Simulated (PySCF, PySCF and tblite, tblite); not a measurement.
# C₅H₈OS: a path driven as ring inversion, and NMR exchange, part 2 of 2

PySCF and tblite. Atoms count from 0.

## 10. Shieldings, saddle of leg 1: PBE0/pcSseg-1

What the job is given:

```
{"job": {"kind": "nmr", "xc": "PBE0", "basis": "pcSseg-1", "pop": false}, "charge": 0, "multiplicity": 1}
O     -0.338651     2.333815    -0.896782
C     -0.202191     1.239078    -0.410412
C      1.195144     0.721312    -0.115011
C      1.446105    -0.787543    -0.070570
S      0.060510    -1.780994    -0.700102
C     -1.153724    -1.009014     0.409764
C     -1.419054     0.411847    -0.049485
H      1.457794     1.157737     0.854649
H      1.847839     1.191154    -0.853927
H      2.304238    -1.054826    -0.684090
H      1.630618    -1.129812     0.949314
H     -0.746398    -1.048762     1.421067
H     -2.061069    -1.608879     0.368143
H     -1.968638     0.965650     0.718484
H     -2.052523     0.399238    -0.941043
```

The log of the run:

```text
coarse grid: 13104 points
cycle   1  E = -668.0739345646  dE =  1.009e+00  |g| = 7.813e-01  |ddm| = 3.571e+00
cycle   2  E = -667.6974037145  dE =  3.765e-01  |g| = 1.605e+00  |ddm| = 2.530e+00
cycle   3  E = -668.1938534752  dE = -4.964e-01  |g| = 1.462e-01  |ddm| = 1.941e+00
cycle   4  E = -668.1983576146  dE = -4.504e-03  |g| = 6.077e-02  |ddm| = 1.759e-01
cycle   5  E = -668.1991969929  dE = -8.394e-04  |g| = 1.347e-02  |ddm| = 6.831e-02
cycle   6  E = -668.1992386031  dE = -4.161e-05  |g| = 4.623e-03  |ddm| = 2.180e-02
cycle   7  E = -668.1992430512  dE = -4.448e-06  |g| = 1.100e-03  |ddm| = 5.389e-03
final grid: 121976 points
cycle   8  E = -668.2552462293  dE = -1.316e-05  |g| = 1.380e-02  |ddm| = 2.775e-02
cycle   9  E = -668.2551417821  dE =  1.044e-04  |g| = 2.692e-02  |ddm| = 3.218e-02
cycle  10  E = -668.2552841030  dE = -1.423e-04  |g| = 2.242e-03  |ddm| = 2.267e-02
cycle  11  E = -668.2552851091  dE = -1.006e-06  |g| = 3.006e-04  |ddm| = 2.032e-03
cycle  12  E = -668.2552851325  dE = -2.341e-08  |g| = 7.718e-05  |ddm| = 5.286e-04
cycle  13  E = -668.2552851339  dE = -1.366e-09  |g| = 2.387e-05  |ddm| = 1.055e-04
cycle  14  E = -668.2552851340  dE = -1.467e-10  |g| = 4.705e-06  |ddm| = 3.605e-05
converged SCF energy = -668.2552851340

GIAO shielding tensors (ppm)
atom      isotropic    diamagn.    paramagn.     s11        s22        s33       span
  0 O     -346.818     397.574    -744.391   -941.995   -440.081    341.623   1283.618
  1 C      -23.402     246.766    -270.169   -107.721    -63.270    100.783    208.504
  2 C      146.798     248.820    -102.022    131.123    141.171    168.099     36.977
  3 C      154.581     249.250     -94.669    141.448    151.283    171.012     29.565
  4 S      523.403    1055.296    -531.893    395.152    542.086    632.971    237.819
  5 C      152.300     250.692     -98.392    141.050    145.339    170.511     29.461
  6 C      143.242     249.831    -106.589    133.399    140.791    155.535     22.136
  7 H       29.245      29.420      -0.175     25.099     28.179     34.455      9.356
  8 H       28.923      29.613      -0.690     23.928     28.526     34.314     10.386
  9 H       28.934      29.211      -0.277     23.127     27.016     36.660     13.533
 10 H       28.572      29.986      -1.414     22.655     28.129     34.933     12.277
 11 H       29.055      30.790      -1.735     24.782     27.514     34.869     10.088
 12 H       28.938      29.352      -0.414     23.455     26.853     36.506     13.052
 13 H       29.051      29.229      -0.178     24.415     27.797     34.942     10.527
 14 H       29.078      29.424      -0.346     25.093     28.277     33.863      8.770
```

Run time: 19 s. Hardware: 1 thread of Arm Neoverse V2, shared host; peak memory 0.77 GiB.

Key values: HOMO -6.72 eV, LUMO -0.62 eV; dipole 2.74 D.

## 11. Single-point energy, minimum 1: PBE0/pcSseg-1

What the job is given:

```
{"job": {"kind": "sp", "xc": "PBE0", "basis": "pcSseg-1", "pop": false}, "charge": 0, "multiplicity": 1}
O     -0.226682     2.446896    -0.475818
C     -0.118011     1.269882    -0.249029
C      1.195424     0.635403     0.154097
C      1.358866    -0.771745    -0.390773
S      0.178929    -1.945553     0.368497
C     -1.214558    -0.803160     0.684037
C     -1.284363     0.310363    -0.344983
H      1.233190     0.615709     1.247831
H      2.012915     1.273853    -0.189212
H      1.213953    -0.793105    -1.471918
H      2.347846    -1.166713    -0.161973
H     -1.104042    -0.399904     1.691783
H     -2.109894    -1.422630     0.650720
H     -2.212819     0.875142    -0.232060
H     -1.281650    -0.116155    -1.353044
```

The log of the run:

```text
coarse grid: 13104 points
cycle   1  E = -668.0816352623  dE =  1.002e+00  |g| = 7.691e-01  |ddm| = 3.557e+00
cycle   2  E = -667.7259499336  dE =  3.557e-01  |g| = 1.569e+00  |ddm| = 2.464e+00
cycle   3  E = -668.1977753074  dE = -4.718e-01  |g| = 1.417e-01  |ddm| = 1.898e+00
cycle   4  E = -668.2020205673  dE = -4.245e-03  |g| = 5.838e-02  |ddm| = 1.612e-01
cycle   5  E = -668.2027831349  dE = -7.626e-04  |g| = 1.354e-02  |ddm| = 5.891e-02
cycle   6  E = -668.2028257538  dE = -4.262e-05  |g| = 4.338e-03  |ddm| = 1.914e-02
cycle   7  E = -668.2028295090  dE = -3.755e-06  |g| = 1.056e-03  |ddm| = 4.379e-03
final grid: 121976 points
cycle   8  E = -668.2587414336  dE = -2.661e-05  |g| = 1.368e-02  |ddm| = 2.995e-02
cycle   9  E = -668.2586419669  dE =  9.947e-05  |g| = 2.634e-02  |ddm| = 2.995e-02
cycle  10  E = -668.2587789070  dE = -1.369e-04  |g| = 2.393e-03  |ddm| = 2.144e-02
cycle  11  E = -668.2587800434  dE = -1.136e-06  |g| = 3.249e-04  |ddm| = 2.113e-03
cycle  12  E = -668.2587800700  dE = -2.651e-08  |g| = 8.020e-05  |ddm| = 4.678e-04
cycle  13  E = -668.2587800713  dE = -1.383e-09  |g| = 2.616e-05  |ddm| = 9.095e-05
cycle  14  E = -668.2587800715  dE = -1.694e-10  |g| = 4.251e-06  |ddm| = 2.906e-05
converged SCF energy = -668.2587800715
```

Run time: 10 s. Hardware: 1 thread of Arm Neoverse V2, shared host; peak memory 0.61 GiB.

In short: HOMO -6.58 eV, LUMO -0.64 eV; dipole 1.13 D.

Single-point energy, saddle of leg 2: PBE0/pcSseg-1:

What the job is given:

```
{"job": {"kind": "sp", "xc": "PBE0", "basis": "pcSseg-1", "pop": false}, "charge": 0, "multiplicity": 1}
O     -0.126073     2.519748    -0.026884
C     -0.042735     1.317975    -0.076091
C      1.316694     0.654055    -0.156239
C      1.332404    -0.859259    -0.057722
S      0.245637    -1.382828     1.301290
C     -1.278028    -0.958320     0.406113
C     -1.310489     0.481584    -0.110894
H      1.911884     1.082761     0.655016
H      1.780092     0.981199    -1.092514
H      0.972344    -1.337999    -0.969511
H      2.332797    -1.225865     0.165081
H     -2.091616    -1.135850     1.106681
H     -1.363561    -1.676148    -0.411667
H     -2.062541     1.060234     0.429903
H     -1.616810     0.478714    -1.162562
```

The log of the run:

```text
coarse grid: 13104 points
cycle   1  E = -668.0734251350  dE =  1.008e+00  |g| = 7.815e-01  |ddm| = 3.571e+00
cycle   2  E = -667.6969442374  dE =  3.765e-01  |g| = 1.605e+00  |ddm| = 2.528e+00
cycle   3  E = -668.1933995498  dE = -4.965e-01  |g| = 1.464e-01  |ddm| = 1.938e+00
cycle   4  E = -668.1979130867  dE = -4.514e-03  |g| = 6.079e-02  |ddm| = 1.760e-01
cycle   5  E = -668.1987528651  dE = -8.398e-04  |g| = 1.349e-02  |ddm| = 6.834e-02
cycle   6  E = -668.1987945751  dE = -4.171e-05  |g| = 4.623e-03  |ddm| = 2.181e-02
cycle   7  E = -668.1987990233  dE = -4.448e-06  |g| = 1.100e-03  |ddm| = 5.388e-03
final grid: 121976 points
cycle   8  E = -668.2552493017  dE = -2.010e-05  |g| = 1.392e-02  |ddm| = 2.951e-02
cycle   9  E = -668.2551457436  dE =  1.036e-04  |g| = 2.686e-02  |ddm| = 3.216e-02
cycle  10  E = -668.2552880627  dE = -1.423e-04  |g| = 2.407e-03  |ddm| = 2.276e-02
cycle  11  E = -668.2552892129  dE = -1.150e-06  |g| = 3.365e-04  |ddm| = 2.196e-03
cycle  12  E = -668.2552892417  dE = -2.883e-08  |g| = 8.486e-05  |ddm| = 5.723e-04
cycle  13  E = -668.2552892433  dE = -1.606e-09  |g| = 2.638e-05  |ddm| = 1.194e-04
cycle  14  E = -668.2552892435  dE = -1.721e-10  |g| = 5.052e-06  |ddm| = 4.022e-05
converged SCF energy = -668.2552892435
```

Run time: 10 s. Hardware: 1 thread of Arm Neoverse V2, shared host; peak memory 0.63 GiB.

Key values: HOMO -6.72 eV, LUMO -0.62 eV; dipole 2.74 D.

## 12. Kinetics and line shapes

What the job is given:

```
{"job": {"smiles": "O=C1CCSCC1", "charge": 0, "mult": 1, "motion": "ring", "what": "6-membered ring", "atoms": [1, 2, 3, 4, 5, 6], "ring": [1, 2, 3, 4, 5, 6], "study": "path", "level": {"kind": "nmr", "xc": "PBE0", "basis": "pcSseg-1"}, "fields": [200, 600, 800], "first": 0, "seed": 206, "kind": "path"}, "charge": 0, "multiplicity": 1}
O     -0.183713     2.227992     0.821647
C     -0.135898     1.242205     0.132485
C      1.157217     0.713534    -0.450867
C      1.462262    -0.685139     0.081123
S      0.181658    -1.871590    -0.422314
C     -1.214603    -1.006936     0.354638
C     -1.358546     0.411128    -0.193653
H      1.970469     1.392058    -0.184125
H      1.069834     0.672183    -1.538618
H      2.400176    -1.058438    -0.327408
H      1.519972    -0.686330     1.170613
H     -1.051784    -0.995286     1.433340
H     -2.101010    -1.599330     0.132723
H     -2.238153     0.886195     0.246207
H     -1.482296     0.365741    -1.277705
```

The log of the run:

```text
stationary points (kcal/mol above the start)
  n  kind          group   xTB      DFT    lowest mode
  0  minimum      Cs       0.00     0.00      75.6
  1  saddle       C1       5.11     4.47    -103.2
  2  intermediate C2       1.68     2.16      47.9
  3  saddle       C1       5.11     4.47    -102.7
  4  minimum      Cs       0.00     0.00      75.4

GFN2-xTB energies: T/K, barrier G, reaction G (kcal/mol), k forward, k back (1/s)
 150.00     4.70    -0.00   4.38e+05   4.37e+05
 200.00     4.77    -0.00   2.55e+07   2.55e+07
 250.00     4.86    -0.00   2.95e+08   2.94e+08
 298.15     4.96    -0.00   1.44e+09   1.44e+09
 350.00     5.08    -0.00   4.89e+09   4.89e+09
 400.00     5.21    -0.00   1.18e+10   1.18e+10
 500.00     5.51    -0.00   4.06e+10   4.06e+10

PBE0/pcSseg-1 + D3(BJ) energies: T/K, barrier G, reaction G (kcal/mol), k forward, k back (1/s)
 150.00     4.07    -0.00   3.74e+06   3.73e+06
 200.00     4.13    -0.00   1.27e+08   1.27e+08
 250.00     4.22    -0.00   1.07e+09   1.07e+09
 298.15     4.32    -0.00   4.24e+09   4.23e+09
 350.00     4.44    -0.00   1.23e+10   1.23e+10
 400.00     4.58    -0.00   2.64e+10   2.64e+10
 500.00     4.87    -0.00   7.73e+10   7.73e+10
```

Barriers by level (kcal/mol; entropies in cal/(mol K)). Zero-point and thermal terms come from xTB in every row. ΔG‡ leaves symmetry out; the rate counts equivalent paths (a factor of 2) and all 2 saddles; effective ΔG‡, where given, is the barrier that would give that rate by Eyring's equation alone:

| level | ΔE‡ | with zero-point | ΔH‡ | ΔS‡ | ΔG‡ (298 K) | ΔE of reaction | k at 298 K (1/s) | effective ΔG‡ |
| --- | --- | --- | --- | --- | --- | --- | --- | --- |
| GFN2-xTB | 5.11 | 4.66 | 4.31 | -2.2 | 4.96 | 0.00 | 1.4e+09 | 4.96 |
| PBE0/pcSseg-1 + D3(BJ) | 4.47 | 4.02 | 3.68 | -2.2 | 4.32 | 0.00 | 4.2e+09 | 4.32 |

Sites that the driver pairs across this motion, and where their lines would merge (no couplings; faster rotations or exchange between molecules can average them sooner):

| nucleus | sites: shielding (ppm) | proton frequency (MHz) | spread (Hz) | coalescence (K) | lines at 298 K |
| --- | --- | --- | --- | --- | --- |
| 1H | H7, H13: 29.20; H8, H14: 29.13 | 200 | 14 | 82 | 1 |
| 1H | H7, H13: 29.20; H8, H14: 29.13 | 600 | 43 | 86 | 1 |
| 1H | H7, H13: 29.20; H8, H14: 29.13 | 800 | 57 | 86 | 1 |
| 1H | H9, H12: 28.84; H10, H11: 28.80 | 200 | 8 | 80 | 1 |
| 1H | H9, H12: 28.84; H10, H11: 28.80 | 600 | 25 | 84 | 1 |
| 1H | H9, H12: 28.84; H10, H11: 28.80 | 800 | 33 | 84 | 1 |

## 13. Outcome

What follows sums up all 2 parts.

| quantity | value |
| --- | --- |
| barrier (PBE0/pcSseg-1 + D3(BJ)) | ΔE‡ 4.5, ΔG‡(298 K) 4.3 kcal/mol |
| barrier (GFN2-xTB) | ΔE‡ 5.1 kcal/mol |
| rate at 298 K | 4.2e+09 s⁻¹ |
| end of the path | the start, renumbered or mirrored |
| coalescence of 1H H7 | 86 K at 800 MHz |

**Reading.** The barrier is 4.5 kcal/mol at the DFT level (xTB: 5.1); with thermal terms and the count of paths the DFT value gives a rate of 4.2e+09 s⁻¹ at 298 K. An error of 1.4 kcal/mol changes that rate tenfold. The 1H lines of H7 and its partners, 57 Hz apart at 800 MHz, merge at 86 K, so by this path alone the exchange at 298 K is fast for them; other paths were not followed.
